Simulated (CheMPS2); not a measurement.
# DMRG/ANO-RCC-MB run of NBrO (nitrosyl bromide)

Aim: the energy change on altering one bond length of NBrO (nitrosyl bromide) at DMRG/ANO-RCC-MB, from 2 runs. 

The calculation is run with CheMPS2 1.8.12.

3 further runs of the same task are left out: 2 that didn't finish, 1 set aside as unsound or not needed.

## 1. The molecule

NBrO has 3 atoms, charge 0, and is taken as a singlet. As SMILES, `O=NBr`. The shape is that of a GFN2-xTB optimisation.

Bond lengths: O1–N2 1.157 Å, N2–Br3 1.983 Å. Angles: O1–N2–Br3 116.9°.

## 2. The energy at DMRG/ANO-RCC-MB

prepare.py

```python
from pyscf import ao2mo, cc, dft, gto, mcscf, mp, scf
from pyscf.tools import fcidump

geom = """
O      0.940720    -0.638530     0.448830
N     -0.074760    -0.582070    -0.103500
Br    -0.865960     1.220600    -0.345330
"""
mol = gto.M(
    atom=geom,
    basis="ano-rcc-mb",
    spin=0,
    verbose=4,
    max_memory=2000,
)
print("basis functions                = %d" % (mol.nao))
mf = scf.RHF(mol)
mf.conv_tol = 1e-10
mf.max_cycle = 200
mf.kernel()
if not mf.converged:
    mf = mf.newton().run(mf.mo_coeff, mf.mo_occ)
print(f"reference energy               = {mf.e_tot:.10f}")
# MP2, CCSD and CCSD(T) with the same frozen core
ref = mf
pt = mp.MP2(ref, frozen=11).run()
mycc = cc.CCSD(ref, frozen=11)
mycc.max_cycle = 150
mycc.kernel()
print("MP2 total energy               = %.10f" % (pt.e_tot))
if mycc.converged:
    print("CCSD total energy              = %.10f" % (mycc.e_tot))
    print("CCSD(T) total energy           = %.10f" % (mycc.e_tot + mycc.ccsd_t()))
    print("T1 diagnostic                  = %.4f" % (mycc.get_t1_diagnostic()))
# a few density functionals on the same geometry and basis
ks = dft.RKS(mol, xc="r2scan").set(conv_tol=1e-9, verbose=3).run()
if ks.converged:
    print(f"E(r2SCAN)                      = {ks.e_tot:.8f}")
ks = dft.RKS(mol, xc="revpbe").set(conv_tol=1e-9, verbose=3).run()
if ks.converged:
    print("E(revPBE)                      = %.8f" % (ks.e_tot))
ks = dft.RKS(mol, xc="tpssh").set(conv_tol=1e-9, verbose=3).run()
if ks.converged:
    print("E(TPSSh)                       = %.8f" % (ks.e_tot))
ks = dft.RKS(mol, xc="b3lyp").set(conv_tol=1e-9, verbose=3).run()
if ks.converged:
    print("E(B3LYP)                       = %.8f" % (ks.e_tot))
# rotate to MP2 natural orbitals
occ_no, mo = mcscf.addons.make_natural_orbitals(mp.MP2(mf, frozen=11).run())
mf.mo_coeff = mo
# write the integrals of the correlated orbitals
cas = mcscf.CASCI(mf, 17, 28)
h1, ecore = cas.get_h1eff()
fcidump.from_integrals("FCIDUMP", h1, cas.get_h2eff(), 17, 28, nuc=ecore, ms=0)
# exact diagonalisation in the same space
ci = mcscf.CASCI(mf, 17, (14, 14))
ci.fix_spin_(ss=0)
ci.fcisolver.conv_tol = 1e-10
ci.fcisolver.max_cycle = 200
ci.kernel()
print(f"FCI energy                     = {ci.e_tot:.10f}")
```

chemps2.input

```
FCIDUMP = FCIDUMP
GROUP = 0
MULTIPLICITY = 1
NELECTRONS = 28
IRREP = 0
EXCITATION = 0
SWEEP_STATES = 37, 75, 150, 150
SWEEP_ENERGY_CONV = 1e-04, 1e-04, 1e-04, 1e-06
SWEEP_MAX_SWEEPS = 4, 3, 4, 6
SWEEP_NOISE_PREFAC = 0.05, 0.05, 0.005, 0.0
SWEEP_DVDSON_RTOL = 3e-05, 3e-05, 3e-05, 3e-06
NOCC = 0
NACT = 17
NVIR = 0
MOLCAS_FIEDLER = TRUE
PRINT_CORR = TRUE
TMP_FOLDER = .
```

Command:

```bash
$ python prepare.py && chemps2 --file=chemps2.input
```

The log of the run:

```text
$ python prepare.py

[INPUT] verbose = 4
[INPUT] num. atoms = 3
[INPUT] num. electrons = 50
[INPUT] charge = 0
[INPUT] spin (= nelec alpha-beta = 2S) = 0
[INPUT] symmetry False subgroup None
[INPUT] Mole.unit = angstrom
[INPUT] Symbol           X                Y                Z      unit          X                Y                Z       unit  Magmom
[INPUT]  1 O      0.940720000000  -0.638530000000   0.448830000000 AA    1.777703159901  -1.206646822319   0.848165776489 Bohr   0.0
[INPUT]  2 N     -0.074760000000  -0.582070000000  -0.103500000000 AA   -0.141275925072  -1.099952885326  -0.195586653892 Bohr   0.0
[INPUT]  3 Br    -0.865960000000   1.220600000000  -0.345330000000 AA   -1.636427234828   2.306599707644  -0.652579122596 Bohr   0.0

nuclear repulsion = 145.618835898506
number of shells = 7
number of NR pGTOs = 208
number of NR cGTOs = 28
basis = ano-rcc-mb
ecp = {}
CPU time:         0.64
basis functions                = 28

******** <class 'pyscf.scf.hf.RHF'> ********
method = RHF
initial guess = minao
damping factor = 0
level_shift factor = 0
DIIS = <class 'pyscf.scf.diis.CDIIS'>
diis_start_cycle = 1
diis_space = 8
diis_damp = 0
SCF conv_tol = 1e-10
SCF conv_tol_grad = None
SCF max_cycles = 200
direct_scf = True
direct_scf_tol = 1e-13
chkfile to save SCF result = tmp9mfz2x6t
max_memory 2000 MB (current use 121 MB)
Set gradient conv threshold to 1e-05
Initial guess from minao.
init E= -2679.92565015514
  HOMO = -0.24552697453498  LUMO = -0.022466869913903  gap/eV = 6.06977
cycle= 1 E= -2679.31195237486  delta_E= 0.614  |g|= 0.539  |ddm|= 2.83
  HOMO = -0.386933128277753  LUMO = -0.125176692052846  gap/eV = 7.12276
cycle= 2 E= -2679.39878700293  delta_E= -0.0868  |g|= 0.38  |ddm|= 1.34
  HOMO = -0.417617942859518  LUMO = -0.0128420902151589  gap/eV = 11.01451
cycle= 3 E= -2679.44287974614  delta_E= -0.0441  |g|= 0.0467  |ddm|= 0.428
  HOMO = -0.427246242089371  LUMO = 0.0296725142514859  gap/eV = 12.43339
cycle= 4 E= -2679.44594039976  delta_E= -0.00306  |g|= 0.0274  |ddm|= 0.169
  HOMO = -0.433409009366366  LUMO = 0.037269668572115  gap/eV = 12.80782
cycle= 5 E= -2679.44745322865  delta_E= -0.00151  |g|= 0.00703  |ddm|= 0.194
  HOMO = -0.432541709773944  LUMO = 0.040466049018509  gap/eV = 12.87120
cycle= 6 E= -2679.44752395322  delta_E= -7.07e-05  |g|= 0.00197  |ddm|= 0.0397
  HOMO = -0.432745781880941  LUMO = 0.0410520724273018  gap/eV = 12.89270
cycle= 7 E= -2679.4475267802  delta_E= -2.83e-06  |g|= 0.000694  |ddm|= 0.00607
  HOMO = -0.432739555161912  LUMO = 0.0409673822257085  gap/eV = 12.89022
cycle= 8 E= -2679.44752717158  delta_E= -3.91e-07  |g|= 9.71e-05  |ddm|= 0.00256
  HOMO = -0.432725870588789  LUMO = 0.0409366136179669  gap/eV = 12.88901
cycle= 9 E= -2679.44752718158  delta_E= -9.99e-09  |g|= 2.26e-05  |ddm|= 0.000511
  HOMO = -0.432732107627787  LUMO = 0.0409406818373917  gap/eV = 12.88929
cycle= 10 E= -2679.44752718219  delta_E= -6.16e-10  |g|= 4.97e-06  |ddm|= 0.000128
  HOMO = -0.432730985138443  LUMO = 0.0409394501984289  gap/eV = 12.88923
cycle= 11 E= -2679.44752718223  delta_E= -3.82e-11  |g|= 1.63e-06  |ddm|= 2.63e-05
  HOMO = -0.432731058802  LUMO = 0.040939278677437  gap/eV = 12.88923
Extra cycle  E= -2679.44752718223  delta_E= -4.55e-13  |g|= 8.63e-07  |ddm|= 5.18e-06
converged SCF energy = -2679.44752718223
reference energy               = -2679.4475271822

******** <class 'pyscf.mp.mp2.RMP2'> ********
nocc = 14, nmo = 17
frozen orbitals 11
max_memory 2000 MB (current use 128 MB)
E(RMP2) = -2679.58140759542  E_corr = -0.133880413187985
E(SCS-RMP2) = -2679.58308441103  E_corr = -0.135557228795263
E_corr(same-spin) = -0.0289606927272914
E_corr(oppo-spin) = -0.104919720460693

******** <class 'pyscf.cc.ccsd.CCSD'> ********
CC2 = 0
[... 10 lines left out ...]
Init t2, MP2 energy = -2679.58140759078  E_corr(MP2) -0.133880408550029
[... 16 lines left out ...]
CCSD converged
[... 1 line left out ...]
MP2 total energy               = -2679.5814075954
CCSD total energy              = -2679.6013015034
[... 1 line left out ...]
CCSD(T) total energy           = -2679.6080459462
[... 10 lines left out ...]
converged SCF energy = -2681.90937976455
[... 10 lines left out ...]
converged SCF energy = -2681.80412132946
[... 10 lines left out ...]
converged SCF energy = -2681.90590408669
[... 10 lines left out ...]
converged SCF energy = -2682.02224715258
[... 15 lines left out ...]
sorting_mo_energy = False
[... 15 lines left out ...]
CASCI converged
[... 1 line left out ...]
FCI energy                     = -2679.6110015327
[... 70 lines left out ...]
***     Minimum energy           = -2679.6042503937
***     Maximum discarded weight = 0
[... 34 lines left out ...]
***     Minimum energy           = -2679.60912171492
***     Maximum discarded weight = 5.48760548016741e-06
[... 6 lines left out ...]
***     Minimum energy           = -2679.61053791531
***     Maximum discarded weight = 1.5346052998879e-05
[... 5 lines left out ...]
***     Minimum energy           = -2679.61057099582
***     Maximum discarded weight = 1.58056712737841e-05
[... 6 lines left out ...]
***     Minimum energy           = -2679.61059292722
***     Maximum discarded weight = 1.77427589952073e-05
[... 5 lines left out ...]
***     Minimum energy           = -2679.61061713174
***     Maximum discarded weight = 1.93906629785227e-05
[... 7 lines left out ...]
***     Maximum discarded weight during the last sweep     = 1.93906629785227e-05
[... 5 lines left out ...]
***     Minimum energy           = -2679.6108433398
***     Maximum discarded weight = 8.47359122490559e-08
[... 5 lines left out ...]
***     Minimum energy           = -2679.61098463354
***     Maximum discarded weight = 1.30730936324614e-06
[... 6 lines left out ...]
***     Minimum energy           = -2679.61099449783
***     Maximum discarded weight = 1.59673010726673e-06
[... 5 lines left out ...]
***     Minimum energy           = -2679.61099472992
***     Maximum discarded weight = 1.58806933138336e-06
[... 7 lines left out ...]
***     Maximum discarded weight during the last sweep     = 1.58806933138336e-06
[... 5 lines left out ...]
***     Minimum energy           = -2679.61100067469
***     Maximum discarded weight = 3.33777381891416e-11
[... 5 lines left out ...]
***     Minimum energy           = -2679.61100150968
***     Maximum discarded weight = 3.58788144266909e-09
[... 7 lines left out ...]
***     Maximum discarded weight during the last sweep     = 3.58788144266909e-09
[... 5 lines left out ...]
***     Minimum energy           = -2679.61100152633
***     Maximum discarded weight = 3.84451353257965e-09
[... 5 lines left out ...]
***     Minimum energy           = -2679.61100152627
***     Maximum discarded weight = 3.7800954011755e-09
[... 7 lines left out ...]
***     Maximum discarded weight during the last sweep     = 3.7800954011755e-09
[... 18 lines left out ...]
Spin correlation function = 4 * ( < S_i^z S_j^z > - < S_i^z > * < S_j^z > )
Hamiltonian index order is used!

   Columns 1 to 8

    0.000000    0.000000   -0.000000   -0.000000   -0.000000   -0.000000   -0.000000   -0.000000
    0.000000    0.000000   -0.000000   -0.000000   -0.000000   -0.000000   -0.000000   -0.000000
   -0.000000   -0.000000    0.000001    0.000000   -0.000000   -0.000000   -0.000000   -0.000000
[... 13 lines of this table left out ...]
   -0.000000   -0.000000   -0.000000   -0.000000   -0.000000   -0.000330   -0.000001    0.000107

   Columns 9 to 16

   -0.000000   -0.000000    0.000000   -0.000000    0.000000   -0.000000   -0.000000    0.000000
   -0.000000   -0.000000   -0.000000   -0.000000   -0.000000   -0.000000   -0.000000    0.000000
   -0.000000   -0.000000   -0.000000   -0.000000   -0.000000   -0.000000    0.000000   -0.000000
[... 13 lines of this table left out ...]
   -0.000440   -0.000060    0.000028   -0.014936   -0.000294    0.001663   -0.003055   -0.002504

   Columns 17 to 17

   -0.000000
   -0.000000
   -0.000000
   -0.000000
   -0.000000
   -0.000330
   -0.000001
    0.000107
   -0.000440
   -0.000060
    0.000028
   -0.014936
   -0.000294
    0.001663
   -0.003055
   -0.002504
    0.019822

--------------------------------------------------------
Spin-flip correlation function = < S_i^+ S_j^- > + < S_i^- S_j^+ >
Hamiltonian index order is used!

   Columns 1 to 8

    0.000000    0.000000   -0.000000   -0.000000   -0.000000   -0.000000   -0.000000   -0.000000
    0.000000    0.000000   -0.000000   -0.000000   -0.000000   -0.000000   -0.000000   -0.000000
   -0.000000   -0.000000    0.000001    0.000000   -0.000000   -0.000000   -0.000000   -0.000000
[... 13 lines of this table left out ...]
   -0.000000   -0.000000   -0.000000   -0.000000   -0.000000   -0.000330   -0.000001    0.000107

   Columns 9 to 16

   -0.000000   -0.000000    0.000000   -0.000000    0.000000   -0.000000   -0.000000    0.000000
   -0.000000   -0.000000   -0.000000   -0.000000   -0.000000   -0.000000   -0.000000    0.000000
   -0.000000   -0.000000   -0.000000   -0.000000   -0.000000   -0.000000    0.000000   -0.000000
[... 13 lines of this table left out ...]
   -0.000440   -0.000060    0.000028   -0.014936   -0.000294    0.001663   -0.003055   -0.002504

   Columns 17 to 17

   -0.000000
   -0.000000
   -0.000000
   -0.000000
   -0.000000
   -0.000330
   -0.000001
    0.000107
   -0.000440
   -0.000060
    0.000028
   -0.014936
   -0.000294
    0.001663
   -0.003055
   -0.002504
    0.019822

--------------------------------------------------------
Density correlation function = < n_i n_j > - < n_i > * < n_j >
Hamiltonian index order is used!

   Columns 1 to 8

    0.000000    0.000000    0.000000    0.000000    0.000000    0.000000    0.000000    0.000000
    0.000000    0.000000    0.000000    0.000000    0.000000    0.000000    0.000000    0.000000
    0.000000    0.000000    0.000002    0.000000    0.000000    0.000000    0.000000    0.000000
[... 13 lines of this table left out ...]
   -0.000000   -0.000000   -0.000000   -0.000000   -0.000000   -0.000343   -0.000049   -0.001561

   Columns 9 to 16

    0.000000   -0.000000    0.000000    0.000000    0.000000   -0.000000   -0.000000   -0.000000
    0.000000    0.000000    0.000000   -0.000000    0.000000   -0.000000   -0.000000   -0.000000
    0.000000    0.000000    0.000000    0.000000    0.000000    0.000000   -0.000000   -0.000002
[... 13 lines of this table left out ...]
   -0.003302   -0.000183   -0.007310   -0.029984   -0.001965   -0.013538    0.013180    0.006881

   Columns 17 to 17

   -0.000000
   -0.000000
   -0.000000
   -0.000000
   -0.000000
   -0.000343
   -0.000049
   -0.001561
   -0.003302
   -0.000183
   -0.007310
   -0.029984
   -0.001965
   -0.013538
    0.013180
    0.006881
    0.038175

--------------------------------------------------------
Singlet diradical correlation function = < d_i,up d_j,down > + < d_i,down d_j,up > - < d_i,up > * < d_j,down > - < d_i,down > * < d_j,up >
Hamiltonian index order is used!

   Columns 1 to 8

   -0.000000    0.000000    0.000000    0.000000    0.000000    0.000000    0.000000    0.000000
    0.000000   -0.000000    0.000000    0.000000    0.000000    0.000000    0.000000    0.000000
    0.000000    0.000000   -0.000000    0.000000    0.000000    0.000000    0.000000    0.000000
[... 13 lines of this table left out ...]
    0.000000    0.000000    0.000000    0.000000    0.000000    0.000330    0.000016    0.000275

   Columns 9 to 16

    0.000000    0.000000    0.000000    0.000000    0.000000    0.000000    0.000000    0.000000
    0.000000    0.000000    0.000000    0.000000    0.000000    0.000000    0.000000    0.000000
    0.000000    0.000000    0.000000    0.000000    0.000000    0.000000    0.000000    0.000000
[... 13 lines of this table left out ...]
    0.001104    0.000126    0.002423    0.015153    0.001030    0.004669    0.006847    0.004342

   Columns 17 to 17

    0.000000
    0.000000
    0.000000
    0.000000
    0.000000
    0.000330
    0.000016
    0.000275
    0.001104
    0.000126
    0.002423
    0.015153
    0.001030
    0.004669
    0.006847
    0.004342
   -0.000196

--------------------------------------------------------
Two-orbital mutual information = 0.5 * ( s1(i) + s1(j) - s2(i,j) ) * ( 1 - delta(i,j) )
Hamiltonian index order is used!

   Columns 1 to 8

    0           0.000000    0.000000    0.000000    0.000000    0.000000    0.000000    0.000000
    0.000000    0           0.000000    0.000000    0.000000    0.000000    0.000000    0.000000
    0.000000    0.000000    0           0.000000    0.000000    0.000002    0.000001    0.000000
[... 13 lines of this table left out ...]
    0.000000    0.000000    0.000001    0.000000    0.000000    0.000798    0.000025    0.002176

   Columns 9 to 16

    0.000000    0.000000    0.000000    0.000000    0.000000    0.000000    0.000000    0.000000
    0.000000    0.000000    0.000000    0.000000    0.000000    0.000000    0.000000    0.000000
    0.000000    0.000000    0.000001    0.000000    0.000002    0.000000    0.000000    0.000003
[... 13 lines of this table left out ...]
    0.004751    0.000018    0.005966    0.062097    0.001172    0.017316    0.012975    0.006132

   Columns 17 to 17

    0.000000
    0.000000
    0.000001
    0.000000
    0.000000
    0.000798
    0.000025
    0.002176
    0.004751
    0.000018
    0.005966
    0.062097
    0.001172
    0.017316
    0.012975
    0.006132
    0

--------------------------------------------------------
```

It took 1.9 min on 1 thread of Arm Neoverse V1, shared host; peak memory 0.23 GiB.

(Continued in part 2 of 2.)
